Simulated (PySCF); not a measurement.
**GeH2 (SMILES [GeH2]): B2PLYP/STO-6G**

Aim: the energy change on altering one bond length of GeH2 at B2PLYP/STO-6G, from 2 runs. 

The calculation is run with PySCF 2.14.0.

14 further runs of the same task are left out: 1 that didn't finish, 13 set aside as unsound or not needed.

**1. The molecule**

GeH2: 3 atoms, total charge 0, spin state singlet. SMILES: `[GeH2]`. The coordinates come from a PBE0-D4/def2-TZVP relaxation.

Bond lengths: Ge1–H2 1.595 Å, Ge1–H3 1.594 Å. Angles: H2–Ge1–H3 90.6°.

**2. The energy at B2PLYP/STO-6G**

input.py reads:

```python
from pyscf import gto, dft, mp

mol = gto.M(
    atom=[
    ('Ge', (-0.570100, 0.405100, -0.263700)),
    ('H', (0.783000, 0.743600, 0.509000)),
    ('H', (-0.212900, -1.148700, -0.245300)),
],
    basis='sto-6g',
    verbose=4,
    spin=0,
    max_memory=1860,
    charge=0,
)

mf = dft.RKS(mol, xc='0.53*HF + 0.47*B88, 0.73*LYP')
mf.conv_tol = 1e-10
mf.grids.level = 5
mf.kernel()
if not mf.converged:
    mf = mf.newton().run(mf.mo_coeff, mf.mo_occ)

pt = mp.MP2(mf, frozen=9).run()
e_tot = mf.e_tot + 0.27 * pt.e_corr
print('PT2 part  %.8f' % (0.27 * pt.e_corr))
print('E = %.10f Eh' % e_tot)
```

Run with:

```sh
$ OMP_NUM_THREADS=1 python input.py
```

Output:

```text
PySCF version 2.14.0

[INPUT] num. atoms = 3
[INPUT] num. electrons = 34
[INPUT] charge = 0
[INPUT] spin (= nelec alpha-beta = 2S) = 0
[INPUT] symmetry False subgroup None
[INPUT] Mole.unit = angstrom
[INPUT] Symbol           X                Y                Z      unit          X                Y                Z       unit  Magmom
[INPUT]  1 Ge    -0.570100000000   0.405100000000  -0.263700000000 AA   -1.077332863615   0.765528053061  -0.498320779048 Bohr   0.0
[INPUT]  2 H      0.783000000000   0.743600000000   0.509000000000 AA    1.479655555534   1.405200346227   0.961870597404 Bohr   0.0
[INPUT]  3 H     -0.212900000000  -1.148700000000  -0.245300000000 AA   -0.402322691920  -2.170728399288  -0.463549818356 Bohr   0.0

nuclear repulsion = 21.4737020382246
number of shells = 10
number of NR pGTOs = 120
number of NR cGTOs = 20
basis = sto-6g
ecp = {}

[... 53 lines left out ...]
converged SCF energy = -2066.35399623675
[... 1 line left out ...]
******** <class 'pyscf.mp.mp2.RMP2'> ********
nocc = 8, nmo = 11
frozen orbitals 9
E(RMP2) = -2066.40039628899  E_corr = -0.0464000522325809
E(SCS-RMP2) = -2066.40925826119  E_corr = -0.0552620244365183
E_corr(same-spin) = -0.000482351818360079
E_corr(oppo-spin) = -0.0459177004142208
PT2 part  -0.01252801
E = -2066.3665242509 Eh
```

Wall time 2.5 s (1 thread of Arm Neoverse V1, shared host); peak memory 0.18 GiB.

**3. The distorted shape**

calc.py reads:

```python
from pyscf import gto, dft, mp

mol = gto.M(
    atom='Ge -0.840689 0.337408 -0.418222; H 0.783000 0.743600 0.509000; H -0.483489 -1.216392 -0.399822',
    charge=0,
    verbose=3,
    basis='sto-6g',
    max_memory=1860,
    spin=0,
)

myscf = dft.RKS(mol)
myscf.xc = '0.53*HF + 0.47*B88, 0.73*LYP'
myscf.conv_tol = 1e-10
myscf.grids.level = 5
myscf.kernel()
if not myscf.converged:
    myscf = myscf.newton().run(myscf.mo_coeff, myscf.mo_occ)

pt = mp.MP2(myscf, frozen=9).run()
e_final = myscf.e_tot + 0.27 * pt.e_corr
print('PT2 part  %.8f' % (0.27 * pt.e_corr))
print('E(%s) = %.9f' % ('B2PLYP', e_final))
```

Run with:

```sh
$ OMP_NUM_THREADS=1 python calc.py
```

Output:

```text
converged SCF energy = -2066.31144267908
E(RMP2) = -2066.36735625079  E_corr = -0.055913571714448
E(SCS-RMP2) = -2066.37811308592  E_corr = -0.0666704068403094
PT2 part  -0.01509666
E(B2PLYP) = -2066.326539343
```

Run time: 2.6 s. Hardware: 1 thread of Arm Neoverse V1, shared host; peak memory 0.18 GiB.

**4. Summary of results**

Level: B2PLYP/STO-6G, 9 core orbitals frozen.

| quantity | value |
| --- | --- |
| first shape: total energy | -2066.36652 Eh |
| first shape: dipole moment (SCF part) | 0.34 D |
| first shape: HOMO energy (SCF part's orbitals) | -4.76 eV |
| first shape: LUMO energy (SCF part's orbitals) | 1.88 eV |
| first shape: HOMO–LUMO gap (SCF part's orbitals) | 6.64 eV |
| distorted shape: total energy | -2066.32654 Eh |
| distorted shape: dipole moment (SCF part) | 0.46 D |
| distorted shape: HOMO energy (SCF part's orbitals) | -4.78 eV |
| distorted shape: LUMO energy (SCF part's orbitals) | 1.82 eV |
| distorted shape: HOMO–LUMO gap (SCF part's orbitals) | 6.59 eV |
| energy change with the Ge1–H2 bond stretched from 1.595 to 1.913 Å | 1.088 eV |

**Reading.** With the Ge1–H2 bond stretched from 1.595 to 1.913 Å the energy rises by 1.09 eV (25 kcal/mol). The first shape isn't relaxed at this level, so the change isn't measured from a minimum. The minimal basis adds a large error of its own. Mulliken charges (distorted shape) run from -0.18 on H2 to +0.35 on Ge1.
